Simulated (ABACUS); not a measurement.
Crystal: RaF2.

```
Ra F
1.0
     0.00000    3.18400    3.18400
     3.18400    0.00000    3.18400
     3.18400    3.18400    0.00000
Ra F
1 2
Direct
  0.00000 0.00000 0.00000
  0.75000 0.75000 0.75000
  0.25000 0.25000 0.25000
```

```yaml
Program: ABACUS 3.10.1
Task: single point
Functional: PBE
Potentials_or_basis: PseudoDojo NC SR 0.4.1 PBE standard, unnamed-code NC actinides
Cutoff: 1143 eV
Density_cutoff: 4572 eV
Basis: plane waves
k_mesh: 7 × 7 × 7
Occupations: fermi-dirac, width 0.05 eV
Spin: no spin polarisation
```

On this cell: pressure 1.7 GPa; largest force zero by symmetry; band gap on the k mesh 6.11 eV, indirect (least direct gap 6.25 eV).

The same run follows on a disturbed copy (atoms moved at random, drawn with an rms of 0.05 Å):

```
Ra F
1.0
     0.00000    3.18400    3.18400
     3.18400    0.00000    3.18400
     3.18400    3.18400    0.00000
Ra F
1 2
Direct
  0.00467 0.99784 0.99330
  0.75333 0.74840 0.75717
  0.25384 0.24842 0.24694
```

Problem. What changes?

Solution. The energy moves by +1.4 meV/atom; pressure 1.8 GPa; largest force 0.146 eV/Å; band gap on the k mesh 6.10 eV, indirect (least direct gap 6.22 eV).

Forces on the atoms (eV/Å):
```
Ra   0.099  0.081  0.005
F   -0.109 -0.097 -0.006
F    0.010  0.016  0.001
```

Stress tensor (GPa, compression positive):
```
1.76 0.02 0.21
0.02 1.76 0.22
0.21 0.22 1.76
```

Caveats: spin-orbit coupling is left out, which moves the levels of the heavy elements; an odd mesh through Γ misses points on the zone boundary, where band edges often lie.

Cost: of two timed runs behind this (PBE single point; inputs of 3 atoms), the shorter took 18 s of wall time and the longer 2 min, on 4 MPI ranks of Intel Xeon Platinum 8488C (Sapphire Rapids). Launch command: `OMP_NUM_THREADS=1 mpirun -np 4 abacus > log`. The hosts were shared with other jobs.
